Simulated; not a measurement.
# TiCl2: a scan of the volume, part 3 of 3

The task, for TiCl2: follow energy and moments against volume.

DFT PBE+U, scalar-relativistic, plane waves, PAW.

### 6 V/V0 = 1.04, start: ferromagnetic

Contents of input.yaml:

```yaml
crystal:
  lattice:
    - [0.0, 3.2648162327, 3.2648162327]
    - [3.2648162327, 0.0, 3.2648162327]
    - [3.2648162327, 3.2648162327, 0.0]
  atoms:
    - { symbol: Ti, position: [0.0, 0.0, 0.0], spin: 1.0 }
    - { symbol: Cl, position: [0.25, 0.25, 0.25] }
    - { symbol: Cl, position: [0.75, 0.75, 0.75] }
basis:
  ecutwfc: 420
kpoints:
  mp_grid: { grid: [6, 6, 6] }
hamiltonian:
  xc: pbe
  hubbard: { sites: [{ species: Ti, l: d, u_eff: 4.0 }] }
scf:
  occupations: { method: gaussian, width: 0.02 }
output:
  forces: true
  stress: true
  eigenvalues: true
  populations: true
magnetization:
  spin_polarized: true
```

Launch:

```bash
> dft run input.yaml --threads 1 --pin off --max-ram 2560MiB --backend cpu --events-out ev --progress --plain --runs-dir out
```

What it wrote:

```text
Warning: RAYON_NUM_THREADS=1 ignored (pool sized by the plan → 1); use --threads N
Ti: projections on atomic orbitals take those of the free atom [Ne] 3s2 3p6 3d2 4s2, of charge +0.00 (hamiltonian.pseudopotentials.projection_atoms); the dataset's partial waves leave at most 4.1e-7 of an orbital's norm unspanned inside its sphere
Cl: projections on atomic orbitals take those of the free atom [Ne] 3s2 3p5, of charge +0.00 (hamiltonian.pseudopotentials.projection_atoms); the dataset's partial waves leave at most 2.1e-7 of an orbital's norm unspanned inside its sphere
Engine: dft, x86_64-unknown-linux-gnu
Pseudopotentials: kind: paw
Pseudopotential: Ti, paw, valence charge 12, recommended cutoff 420 eV (normal), Ti.paw
Pseudopotential: Cl, paw, valence charge 7, recommended cutoff 420 eV (normal), Cl.paw
Functional definition: PBE
  parameter kappa = 0.804
  parameter beta = 0.06672455060314922
  exchange = pbe_x(kappa = kappa, mu = beta*pi^2/3)
  correlation = pbe_c(beta = beta)
Crystal: 3 atoms, lattice volume = 69.600 Å³
Basis set: ecut = 420 eV, 1363 PW (Γ), exchange–correlation on 64×64×64 points (8 copies of the dense FFT grid, shifted against one another)
Bands: 18, of which v1, the nominal top of the filled ones, is band 13 counted from 1 (12 counted from 0)
Symmetry: 48 space group operations
Space group: Fm-3m (ITA 225), of the structure as read, at distance tolerance 4.1e-5 Å
Magnetic group: BNS 225.116 (UNI 1618), of the structure as read, at distance tolerance 4.1e-5 Å
k-points: 16 of 216
Non-local potential: Ti, projectors of the file, l = 0: 3, l = 1: 2, l = 2: 3, l = 3: 1
Non-local potential: Cl, projectors of the file, l = 0: 2, l = 1: 2, l = 2: 2
PAW form: soft (Blöchl's): semilocal exchange-correlation on the pseudo side does not see the compensation charge
PAW one-centre angular grid: Ti, 590 points (default); XC on 64 Gauss nodes
PAW one-centre angular grid: Cl, 110 points (default); XC on 64 Gauss nodes
Initial density: superposition of atomic densities (chi_scale 0.1, normalization cell, long waves kept (reshape's long-wave potential 0.00 eV rms))
Starting moments: Σ|m| = 1 μB on 1 of 3 sites
Initial wavefunctions: pseudopotential atomic-orbital guess
Functional: x = pbe(κ = 0.804, μ = 0.2195149727645171), c = pbe(β = 0.06672455060314922)
SCF iter   1: F=—  HF=-4660.397262 eV  |F-HF|=—  |Δ(HF+E_count)|=         —  Δρ=1.03e-1 (↑1.03e-1 ↓2.19e-2)  dr2=1.50e1  dr2_m=1.38e0  M=2.000 μB ∫|m|=2.816 μB  β_m=1.00  ethr=3.10e-3  ⟨swp⟩=5.8  Hψ=2434  notcnv=0
preconditioner: auto → Kerker (q_TF=auto, 2.315 Å⁻¹)  [metal: Δε(μ)=0.008 eV  Ē_g=6.814 eV  σ=0.020 eV  W_gap=0.21  n_scr=14 (ndim 8)  ℏωp=18.9 eV  f_vac=0.030  D(μ)=2.21/eV (n_scr^D=14)]
spin=Collinear: Kerker preconditioning applied to the charge; magnetization (m = ρ↑ − ρ↓) channel mixes plain (no charge-response kernel on spin).
SCF iter   2: F=—  HF=-4659.506200 eV  |F-HF|=—  |Δ(HF+E_count)|=   8.91e-1  Δρ=2.53e-2 (↑2.53e-2 ↓2.15e-2)  dr2=1.25e0  dr2_m=7.87e-2  M=2.000 μB ∫|m|=2.433 μB  β_m=0.30  ethr=3.10e-3  ⟨swp⟩=3.0  Hψ=1515  notcnv=0  defer=17
preconditioner: auto → none  [insulator: Δε(μ)=1.099 eV  Ē_g=8.593 eV  σ=0.020 eV  W_gap=1.00  n_scr=14 (ndim 8)  ℏωp=18.9 eV  f_vac=0.026  D(μ)=0.00/eV (n_scr^D=0)  ε∞_Penn≈5.8]
SCF iter   3: F=—  HF=-4660.082186 eV  |F-HF|=—  |Δ(HF+E_count)|=   5.76e-1  Δρ=1.85e-2 (↑1.85e-2 ↓1.32e-2)  dr2=2.28e-1  dr2_m=7.95e-2  M=2.000 μB ∫|m|=2.272 μB  β_m=0.30  ethr=3.10e-3  ⟨swp⟩=2.4  Hψ=892  notcnv=0  defer=16
SCF iter   4: F=—  HF=-4660.514893 eV  |F-HF|=—  |Δ(HF+E_count)|=   4.33e-1  Δρ=1.35e-2 (↑1.35e-2 ↓7.04e-3)  dr2=3.79e-2  dr2_m=6.57e-2  M=2.000 μB ∫|m|=2.183 μB  β_m=0.30  ethr=8.79e-4  ⟨swp⟩=3.7  Hψ=1126  notcnv=0  defer=18
SCF iter   5: F=—  HF=-4660.742098 eV  |F-HF|=—  |Δ(HF+E_count)|=   2.27e-1  Δρ=8.69e-3 (↑8.69e-3 ↓5.29e-3)  dr2=1.27e-2  dr2_m=3.08e-2  M=2.000 μB ∫|m|=2.169 μB  β_m=1.00  ethr=1.46e-4  ⟨swp⟩=2.6  Hψ=979  notcnv=0  defer=18
SCF iter   6: F=—  HF=-4660.874800 eV  |F-HF|=—  |Δ(HF+E_count)|=   1.33e-1  Δρ=1.81e-3 (↑1.81e-3 ↓8.26e-4)  dr2=7.00e-3  dr2_m=2.41e-4  M=2.000 μB ∫|m|=2.142 μB  β_m=0.30  ethr=4.88e-5  ⟨swp⟩=2.5  Hψ=1193  notcnv=0  defer=18
SCF iter   7: F=—  HF=-4660.928139 eV  |F-HF|=—  |Δ(HF+E_count)|=   5.33e-2  Δρ=1.55e-3 (↑1.55e-3 ↓1.12e-3)  dr2=5.60e-3  dr2_m=3.06e-4  M=2.000 μB ∫|m|=2.142 μB  β_m=1.00  ethr=2.69e-5  ⟨swp⟩=3.3  Hψ=1306  notcnv=0  defer=18
SCF iter   8: F=—  HF=-4660.952971 eV  |F-HF|=—  |Δ(HF+E_count)|=   2.48e-2  Δρ=6.33e-4 (↑4.37e-4 ↓6.33e-4)  dr2=9.34e-4  dr2_m=2.37e-5  M=2.000 μB ∫|m|=2.127 μB  β_m=0.30  ethr=2.15e-5  ⟨swp⟩=2.6  Hψ=810  notcnv=0  defer=18
SCF iter   9: F=—  HF=-4660.966469 eV  |F-HF|=—  |Δ(HF+E_count)|=   1.35e-2  Δρ=4.02e-4 (↑4.02e-4 ↓1.55e-4)  dr2=8.24e-5  dr2_m=4.82e-5  M=2.000 μB ∫|m|=2.120 μB  β_m=0.30  ethr=3.59e-6  ⟨swp⟩=2.3  Hψ=1092  notcnv=0  defer=18
SCF iter  10: F=—  HF=-4660.973494 eV  |F-HF|=—  |Δ(HF+E_count)|=   7.02e-3  Δρ=2.94e-4 (↑2.94e-4 ↓1.54e-4)  dr2=2.82e-5  dr2_m=3.11e-5  M=2.000 μB ∫|m|=2.117 μB  β_m=0.30  ethr=3.17e-7  ⟨swp⟩=2.4  Hψ=865  notcnv=0  defer=18
SCF iter  11: F=—  HF=-4660.977058 eV  |F-HF|=—  |Δ(HF+E_count)|=   3.56e-3  Δρ=2.26e-4 (↑1.26e-4 ↓2.26e-4)  dr2=1.52e-5  dr2_m=1.94e-5  M=2.000 μB ∫|m|=2.115 μB  β_m=0.30  ethr=1.08e-7  ⟨swp⟩=2.8  Hψ=1054  notcnv=0  defer=18
Mixer restart at iter 11: flushing history
spin-set hold released at iteration 11 (site moments contracting): the magnetisation degrees of freedom join the quasi-Newton model from the next iteration; the mixer history was flushed
SCF iter  12: F=—  HF=-4660.978865 eV  |F-HF|=—  |Δ(HF+E_count)|=   1.81e-3  Δρ=1.69e-4 (↑1.69e-4 ↓1.44e-4)  dr2=1.08e-6  dr2_m=1.53e-5  M=2.000 μB ∫|m|=2.112 μB  β_m=0.65  ethr=5.84e-8  ⟨swp⟩=2.3  Hψ=934  notcnv=0  defer=18
SCF iter  13: F=—  HF=-4660.980786 eV  |F-HF|=—  |Δ(HF+E_count)|=   1.92e-3  Δρ=1.64e-4 (↑1.64e-4 ↓1.49e-4)  dr2=7.55e-5  dr2_m=2.68e-6  M=2.000 μB ∫|m|=2.106 μB  β_m=0.53  ethr=4.14e-9  ⟨swp⟩=4.0  Hψ=1503  notcnv=0  defer=18
SCF iter  14: F=—  HF=-4660.980763 eV  |F-HF|=—  |Δ(HF+E_count)|=   2.35e-5  Δρ=5.02e-5 (↑5.02e-5 ↓3.49e-5)  dr2=5.16e-7  dr2_m=1.06e-6  M=2.000 μB ∫|m|=2.105 μB  β_m=0.69  ethr=4.14e-9  ⟨swp⟩=3.4  Hψ=1351  notcnv=0  defer=18
SCF iter  15: F=—  HF=-4660.980765 eV  |F-HF|=—  |Δ(HF+E_count)|=   2.12e-6  Δρ=1.92e-5 (↑1.92e-5 ↓1.43e-5)  dr2=4.01e-8  dr2_m=1.67e-7  M=2.000 μB ∫|m|=2.105 μB  β_m=0.84  ethr=3.85e-10  ⟨swp⟩=5.8  Hψ=2666  notcnv=0
iter 16 met the thresholds in force, and the SCF goes on: an eigenvalue changes by 0.23 meV, over its tolerance of 0.07 meV (output.eigenvalues, Limitations)
SCF iter  16: F=-4660.980765 eV  HF=-4660.980765 eV  |F-HF|=9.33e-9  |Δ(HF+E_count)|=   3.63e-7  Δρ=3.92e-6 (↑3.45e-6 ↓3.92e-6)  dr2=1.68e-8  dr2_m=4.53e-9  M=2.000 μB ∫|m|=2.104 μB  β_m=0.76  ethr=1.54e-10  ⟨swp⟩=5.0  Hψ=2488  notcnv=0
SCF iter  17: F=-4660.980765 eV  HF=-4660.980765 eV  |F-HF|=5.43e-10  |Δ(HF+E_count)|=   1.05e-9  Δρ=1.01e-6 (↑1.01e-6 ↓8.15e-7)  dr2=2.26e-10  dr2_m=4.67e-10  M=2.000 μB ∫|m|=2.104 μB  ethr=6.45e-11  ⟨swp⟩=1.1  Hψ=1688  notcnv=0
SCF 1 converged in 17 iterations: F = -4660.980765 eV  dr2 = 2.26e-10
Symmetry: 8 space group operations
k-points: 36 of 216
Initial density: read from a saved state, or passed on in memory by an earlier SCF of this step, an earlier step, the calling program or the single point that the run made first
Starting moments: Σ|m| = 1 μB on 1 of 3 sites; this step starts from the density that it was given
Initial wavefunctions: those read from a saved state, or passed on in memory by an earlier step or the calling program
iter 1 solved again at ethr=1.00e-12 eV; its pass at ethr=3.85e-6 eV (dr2=2.25e-10 eV) is discarded
SCF iter   1: F=—  HF=-4660.980765 eV  |F-HF|=—  |Δ(HF+E_count)|=         —  Δρ=1.01e-6 (↑1.01e-6 ↓8.16e-7)  dr2=2.24e-10  dr2_m=4.69e-10  M=2.000 μB ∫|m|=2.104 μB  ethr=1.00e-12  ⟨swp⟩=1.0  Hψ=7523  notcnv=0
preconditioner: auto → none  [insulator: Δε(μ)=4.018 eV  Ē_g=9.985 eV  σ=0.020 eV  W_gap=1.00  n_scr=14 (ndim 8)  ℏωp=18.9 eV  f_vac=0.065  D(μ)=0.00/eV (n_scr^D=0)  ε∞_Penn≈4.6]
SCF iter   2: F=—  HF=-4660.980766 eV  |F-HF|=—  |Δ(HF+E_count)|=   3.38e-7  Δρ=1.83e-5 (↑1.83e-5 ↓1.23e-5)  dr2=1.07e-6  dr2_m=1.14e-8  M=2.000 μB ∫|m|=2.104 μB  ethr=3.85e-6  ⟨swp⟩=1.0  Hψ=5554  notcnv=0
SCF iter   3: F=-4660.980765 eV  HF=-4660.980765 eV  |F-HF|=4.46e-9  |Δ(HF+E_count)|=   3.36e-7  Δρ=2.13e-6 (↑2.13e-6 ↓1.36e-6)  dr2=4.29e-9  dr2_m=1.86e-10  M=2.000 μB ∫|m|=2.104 μB  ethr=3.85e-10  ⟨swp⟩=1.0  Hψ=2882  notcnv=0
an SCF along what the orbitals of the run's state read of its open shells (or to have them read: on a GPU, or by another smearing), with 40 of the crystal's symmetry operations given up (36 k-points in place of 16), reached no lower state that the run goes on to. This is no proof of a minimum
SCF converged after 17 iterations
an eigenvalue changed by more than its tolerance at an iteration that met the thresholds in force, so the SCF went on 1 time: the last check found none over its tolerance
Magnetization: 2.0000 μB (14.0000 up, 12.0000 down)
Absolute magnetization: 2.1023 μB (∫|ρ↑−ρ↓|, with the PAW one-centre terms)
Spin contamination: 0.0053 ħ² per cell (⟨S²⟩ above its minimum at these occupations)
Per-site moments (μB) at R_I (Å): [(1.7154863378151415, 1.166308190934978), (-0.017340421987171558, 1.166308190934978), (-0.01734042198717136, 1.166308190934978)]
Free energy (F): -4660.980765 eV
Harris-Foulkes:  -4660.980765 eV  (|F-HF|=5.43e-10)
Internal energy: -4660.980765 eV  (E = F + TS)
E sigma→0 (E₀):  -4660.980765 eV
Fermi energy:    6.439543 eV
--- Per-component energies (eV) ---
  E_band       = -264.970417
  E_kinetic    = 591.020265
  E_local      = -1620.920130  (includes V_loc(G=0)·N_el)
  E_nonlocal   = 70.467209
  E_hartree    = 614.082440
  E_xc         = -310.065624
  E_vxc        = -363.649150  (∫ρ·V_xc dr)
  E_hubbard    = 0.906060  (on-site DFT+U / exact-exchange correction)
  E_vhub       = -3.109407  (the Hubbard potential's part of the band-sum identity)
  E_paw        = -2368.192344  (= ΣΔE_a)
  E_vpaw       = -166.943715  (= ΣTr[D̂ρ^β])
  E_aug_tail   = 0.000295  (compensation charges beyond the density's cutoff)
  E_ewald      = -1638.278936
  E_smearing   = -0.000000  (= −TS)
  E_closure    = -0.000000  (closes the sum)
  Σ components = -4660.980765   (vs F -4660.980765, Δ=0.00e0)
--- Forces (eV/Å), atoms counted from 1 ---
  atom   1  Ti    -0.00000000     0.00000000    -0.00000000
  atom   2  Cl     0.00000000    -0.00000000    -0.00000000
  atom   3  Cl     0.00000000    -0.00000000     0.00000000
  max |Σ_I F_I| component: 8.60e-18 eV/Å
--- Stress (GPa, compression-positive) ---
       -1.689554       0.000000       0.000000
        0.000000      -1.689554       0.000000
       -0.000000       0.000000      -1.689554
  P = ⅓ Tr σ = -1.6896 GPa (-16.896 kbar)
--- Band table (eV; the first three rows and the last of 32) ---
  k-point 0 ↑: bands = ["-51.7064", "-27.9687", "-27.9687", "-27.9687", "-9.9638", "-8.4593", "1.5702", "1.5702", "1.5702", "3.6028", "3.6028", "3.6028", "3.9071", "3.9071", "8.4483", "9.6085", "9.6085", "9.6085"]
  k-point 1 ↑: bands = ["-51.7063", "-27.9700", "-27.9689", "-27.9689", "-9.8565", "-8.5532", "1.6523", "1.6523", "1.6619", "3.1328", "3.1347", "3.1347", "4.2391", "4.2391", "9.0843", "9.3273", "9.4792", "9.4792"]
  k-point 2 ↑: bands = ["-51.7061", "-27.9725", "-27.9692", "-27.9692", "-9.5659", "-8.8121", "1.7966", "1.8464", "1.8464", "2.4292", "2.6461", "2.6461", "4.4061", "4.4061", "8.8184", "9.3378", "9.3378", "10.5877"]
  k-point 15 ↓: bands = ["-50.0796", "-26.3523", "-26.3500", "-26.3489", "-9.2633", "-9.0260", "0.5276", "1.0249", "1.7817", "3.0089", "3.8431", "4.1686", "9.6660", "9.7936", "9.8605", "9.9874", "10.5558", "11.9353"]
Occupation matrices written to <dir>
--- Löwdin populations: 3 sites ---
  site symbol       q [e]    m [muB]
     0     Ti     10.9006     2.0367
     1     Cl      7.4999    -0.0280
     2     Cl      7.4999    -0.0280
  spilling = 0.003827 (of n_electrons = 26.000000)
```

It took 38 s on 1 thread of AMD EPYC (Zen 3), shared host; peak memory 0.54 GiB.

Read-out: -1553.6603 eV/atom at zero smearing, pressure -1.69 GPa and a gap of 4.02 eV on the mesh. Site moments in spheres: Ti +1.72 μB; cell moment 2.00 μB.

### 7 V/V0 = 1.1, start: ferromagnetic

input.yaml, as its differences from that of step 6:

```diff
@@ -2,5 +2,5 @@
   lattice:
-    - [0.0, 3.2648162327, 3.2648162327]
-    - [3.2648162327, 0.0, 3.2648162327]
-    - [3.2648162327, 3.2648162327, 0.0]
+    - [0.0, 3.3264310284, 3.3264310284]
+    - [3.3264310284, 0.0, 3.3264310284]
+    - [3.3264310284, 3.3264310284, 0.0]
   atoms:
```

Launch:

```bash
> dft run input.yaml --threads 1 --pin off --max-ram 2560MiB --backend cpu --events-out ev --progress --plain --runs-dir out
```

What it wrote:

```text
[... 62 lines left out ...]
SCF converged after 15 iterations
Magnetization: 2.0000 μB (14.0000 up, 12.0000 down)
Absolute magnetization: 2.1047 μB (∫|ρ↑−ρ↓|, with the PAW one-centre terms)
Spin contamination: 0.0053 ħ² per cell (⟨S²⟩ above its minimum at these occupations)
Per-site moments (μB) at R_I (Å): [(1.7401013303591686, 1.1883191819941183), (-0.01904926450555327, 1.1883191819941183), (-0.019049264505553262, 1.1883191819941183)]
Free energy (F): -4660.912945 eV
Harris-Foulkes:  -4660.912945 eV  (|F-HF|=1.58e-9)
Internal energy: -4660.912945 eV  (E = F + TS)
E sigma→0 (E₀):  -4660.912945 eV
Fermi energy:    5.634877 eV
--- Per-component energies (eV) ---
  E_band       = -279.786908
  E_kinetic    = 589.166443
  E_local      = -1665.272840  (includes V_loc(G=0)·N_el)
  E_nonlocal   = 70.499170
  E_hartree    = 629.243139
  E_xc         = -309.312328
  E_vxc        = -362.610877  (∫ρ·V_xc dr)
  E_hubbard    = 0.831320  (on-site DFT+U / exact-exchange correction)
  E_vhub       = -3.184348  (the Hubbard potential's part of the band-sum identity)
  E_paw        = -2368.134719  (= ΣΔE_a)
  E_vpaw       = -166.870215  (= ΣTr[D̂ρ^β])
  E_aug_tail   = 0.000303  (compensation charges beyond the density's cutoff)
  E_ewald      = -1607.933433
  E_smearing   = -0.000000  (= −TS)
  E_closure    = 0.000000  (closes the sum)
  Σ components = -4660.912945   (vs F -4660.912945, Δ=0.00e0)
--- Forces (eV/Å), atoms counted from 1 ---
  atom   1  Ti    -0.00000000     0.00000000     0.00000000
  atom   2  Cl    -0.00000000     0.00000000    -0.00000000
  atom   3  Cl     0.00000000    -0.00000000    -0.00000000
  max |Σ_I F_I| component: 2.89e-18 eV/Å
--- Stress (GPa, compression-positive) ---
       -3.617671       0.000000      -0.000000
        0.000000      -3.617671      -0.000000
       -0.000000      -0.000000      -3.617671
  P = ⅓ Tr σ = -3.6177 GPa (-36.177 kbar)
--- Band table (eV; the first three rows and the last of 32) ---
  k-point 0 ↑: bands = ["-52.4709", "-28.7266", "-28.7266", "-28.7266", "-10.3193", "-9.0053", "1.1924", "1.1924", "1.1924", "3.0416", "3.0416", "3.0416", "3.2143", "3.2143", "7.5645", "8.8041", "8.8041", "8.8041"]
  k-point 1 ↑: bands = ["-52.4708", "-28.7275", "-28.7267", "-28.7267", "-10.2248", "-9.0852", "1.2661", "1.2673", "1.2673", "2.5895", "2.5895", "2.5977", "3.5394", "3.5394", "8.2360", "8.5254", "8.6987", "8.6987"]
  k-point 2 ↑: bands = ["-52.4706", "-28.7293", "-28.7270", "-28.7270", "-9.9689", "-9.3085", "1.3626", "1.4411", "1.4411", "1.9463", "2.1526", "2.1526", "3.6836", "3.6836", "8.1134", "8.5723", "8.5723", "9.6132"]
  k-point 15 ↓: bands = ["-50.8327", "-27.0979", "-27.0963", "-27.0955", "-9.7128", "-9.5012", "0.1913", "0.6628", "1.3610", "2.5011", "3.2722", "3.5596", "8.9452", "9.0692", "9.2418", "9.2434", "9.8603", "11.0636"]
Occupation matrices written to <dir>
--- Löwdin populations: 3 sites ---
  site symbol       q [e]    m [muB]
     0     Ti     10.8609     2.0391
     1     Cl      7.5203    -0.0283
     2     Cl      7.5203    -0.0283
  spilling = 0.003793 (of n_electrons = 26.000000)
```

It took 40 s on 1 thread of AMD EPYC (Zen 3), shared host; peak memory 0.55 GiB.

This run gives -1553.6376 eV/atom at zero smearing, pressure -3.62 GPa and a gap of 3.86 eV on the mesh. Site moments in spheres: Ti +1.74 μB; cell moment 2.00 μB.

### 8 V/V0 = 1.18, start: ferromagnetic

input.yaml, as its differences from that of step 7:

```diff
@@ -2,5 +2,5 @@
   lattice:
-    - [0.0, 3.3264310284, 3.3264310284]
-    - [3.3264310284, 0.0, 3.3264310284]
-    - [3.3264310284, 3.3264310284, 0.0]
+    - [0.0, 3.4051922039, 3.4051922039]
+    - [3.4051922039, 0.0, 3.4051922039]
+    - [3.4051922039, 3.4051922039, 0.0]
   atoms:
```

Launch:

```bash
> dft run input.yaml --threads 1 --pin off --max-ram 2560MiB --backend cpu --events-out ev --progress --plain --runs-dir out
```

What it wrote:

```text
[... 65 lines left out ...]
SCF converged after 19 iterations
an eigenvalue changed by more than its tolerance at an iteration that met the thresholds in force, so the SCF went on 1 time: the last check found none over its tolerance
Magnetization: 2.0000 μB (14.0000 up, 12.0000 down)
Absolute magnetization: 2.1079 μB (∫|ρ↑−ρ↓|, with the PAW one-centre terms)
Spin contamination: 0.0053 ħ² per cell (⟨S²⟩ above its minimum at these occupations)
Per-site moments (μB) at R_I (Å): [(1.7690004855683223, 1.2164554682552744), (-0.020978638099759694, 1.2164554682552746), (-0.02097863809975964, 1.2164554682552744)]
Free energy (F): -4660.760473 eV
Harris-Foulkes:  -4660.760473 eV  (|F-HF|=1.19e-10)
Internal energy: -4660.760473 eV  (E = F + TS)
E sigma→0 (E₀):  -4660.760473 eV
Fermi energy:    4.746671 eV
--- Per-component energies (eV) ---
  E_band       = -297.353804
  E_kinetic    = 587.127990
  E_local      = -1720.281828  (includes V_loc(G=0)·N_el)
  E_nonlocal   = 70.547369
  E_hartree    = 648.372618
  E_xc         = -308.455172
  E_vxc        = -361.428480  (∫ρ·V_xc dr)
  E_hubbard    = 0.747465  (on-site DFT+U / exact-exchange correction)
  E_vhub       = -3.266914  (the Hubbard potential's part of the band-sum identity)
  E_paw        = -2368.076860  (= ΣΔE_a)
  E_vpaw       = -166.797162  (= ΣTr[D̂ρ^β])
  E_aug_tail   = 0.000313  (compensation charges beyond the density's cutoff)
  E_ewald      = -1570.742368
  E_smearing   = -0.000000  (= −TS)
  E_closure    = 0.000000  (closes the sum)
  Σ components = -4660.760473   (vs F -4660.760473, Δ=0.00e0)
--- Forces (eV/Å), atoms counted from 1 ---
  atom   1  Ti    -0.00000000     0.00000000     0.00000000
  atom   2  Cl    -0.00000000    -0.00000000    -0.00000000
  atom   3  Cl    -0.00000000     0.00000000    -0.00000000
  max |Σ_I F_I| component: 8.10e-18 eV/Å
--- Stress (GPa, compression-positive) ---
       -5.378525       0.000000      -0.000000
        0.000000      -5.378525       0.000000
       -0.000000       0.000000      -5.378525
  P = ⅓ Tr σ = -5.3785 GPa (-53.785 kbar)
--- Band table (eV; the first three rows and the last of 32) ---
  k-point 0 ↑: bands = ["-53.3896", "-29.6385", "-29.6385", "-29.6385", "-10.7420", "-9.6381", "0.7484", "0.7484", "0.7484", "2.3751", "2.3751", "2.3892", "2.3892", "2.3892", "6.5334", "7.8430", "7.8430", "7.8430"]
  k-point 1 ↑: bands = ["-53.3896", "-29.6391", "-29.6386", "-29.6386", "-10.6618", "-9.7034", "0.8035", "0.8147", "0.8147", "1.9336", "1.9336", "1.9768", "2.7150", "2.7150", "7.1893", "7.6090", "7.7610", "7.7610"]
  k-point 2 ↑: bands = ["-53.3894", "-29.6403", "-29.6388", "-29.6388", "-10.4449", "-9.8882", "0.8593", "0.9621", "0.9621", "1.3878", "1.5676", "1.5676", "2.8252", "2.8252", "7.2590", "7.6531", "7.6531", "8.4682"]
  k-point 15 ↓: bands = ["-51.7384", "-27.9963", "-27.9953", "-27.9948", "-10.2390", "-10.0571", "-0.2001", "0.2418", "0.8720", "1.9089", "2.6057", "2.8519", "8.0809", "8.1991", "8.3511", "8.4858", "9.0190", "10.0101"]
Occupation matrices written to <dir>
--- Löwdin populations: 3 sites ---
  site symbol       q [e]    m [muB]
     0     Ti     10.8146     2.0415
     1     Cl      7.5434    -0.0287
     2     Cl      7.5434    -0.0287
  spilling = 0.003794 (of n_electrons = 26.000000)
```

It took 51 s on 1 thread of AMD EPYC (Zen 3), shared host; peak memory 0.57 GiB.

Result: -1553.5868 eV/atom at zero smearing, pressure -5.38 GPa and a gap of 3.57 eV on the mesh. Site moments in spheres: Ti +1.77 μB; cell moment 2.00 μB.

### 9 Summary: the volume

The cell is scaled evenly at fixed fractional positions; V0 is the volume of the base cell. Start: ferromagnetic. The moments by site are integrated in spheres around the atoms, sized by the neighbour distance.

| V/V0 | energy above the lowest (meV/atom) | pressure (GPa) | cell moment (μB) | site moments (μB) |
| --- | --- | --- | --- | --- |
| 0.80 | 193 | 17.0 | 2.00 | Ti +1.58 |
| 0.86 | 83.3 | 9.8 | 2.00 | Ti +1.62 |
| 0.92 | 24.0 | 4.7 | 2.00 | Ti +1.66 |
| 0.96 | 5.54 | 2.1 | 2.00 | Ti +1.68 |
| 1.00 | 0.00 | 0.0 | 2.00 | Ti +1.70 |
| 1.04 | 4.90 | -1.7 | 2.00 | Ti +1.72 |
| 1.10 | 27.5 | -3.6 | 2.00 | Ti +1.74 |
| 1.18 | 78.3 | -5.4 | 2.00 | Ti +1.77 |

### 10 Results

This closing draws on all 3 parts.

| quantity | value |
| --- | --- |
| lowest point, start “ferromagnetic” | V/V0 = 1.00 |

For the start “ferromagnetic” the lowest point lies at V/V0 = 1.00. The pressure passes through zero near V/V0 = 1.000, about 22.30 Å³/atom. The magnetic state reached may not be the lowest one.
